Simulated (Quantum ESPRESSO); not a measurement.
ZrCu2 under changes of volume

One of the cells (13.592 Å³/atom); the others are scaled copies at fixed shape and fractional positions:

```xyz
3
Lattice="2.8279 -2.1814 0.0000 2.8279 2.1814 0.0000 -1.0238 0.0000 3.3051" Properties=species:S:1:pos:R:3 pbc="T T T"
Zr    0.0000    0.0000    0.0000
Cu    1.2391    0.0000    2.1810
Cu    3.3929    0.0000    1.1240
```

The cell was built by a generator and needn't be a form met in nature.

```yaml
Program: Quantum ESPRESSO 7.5
Functional: PW91
Potentials_or_basis: unnamed-code NC SR PBE
Cutoff: 1252 eV
Density_cutoff: 5007 eV
k_mesh: 4 × 4 × 4
Occupations: methfessel-paxton, width 0.136 eV
Spin: no spin polarisation
```

```tsv
volume (Å³/atom)	energy over the lowest point (meV/atom)	pressure (GPa)	largest force (eV/Å)
12.777	340.92	49.9	1.146
13.048	261.57	43.6	1.108
13.320	?	?	?
13.592	132.41	32.7	1.027
13.864	80.74	28.0	0.974
14.136	36.87	23.7	0.931
14.408	0.00	19.7	0.887
```

Task: What does the run at 13.320 Å³/atom give?

Result: Energy over the lowest point 192.37 meV/atom; pressure 37.9 GPa; largest force 1.068 eV/Å.

Worked out: A Birch-Murnaghan fit of order 3 (a polynomial in V^(-2/3)) to the other rows has no minimum within the range. It gives 192.32 meV/atom at 13.320 Å³/atom, against the run's 192.37, and -dE/dV = 38.0 GPa, against 37.9.

Energies are extrapolated to zero smearing.

Caveats: all runs use coarse meshes; the potentials were made for another functional, which shifts forces and pressure.

Run times: 7 timed runs behind this (PW91 single point; inputs of 3 atoms) took 29 to 34 s of wall time each (median 31 s), on one thread of Intel Xeon Platinum 8488C (Sapphire Rapids). Launch command: `OMP_NUM_THREADS=1 pw.x -in pw.in > pw.out`. The hosts were shared with other jobs, which can slow a run.
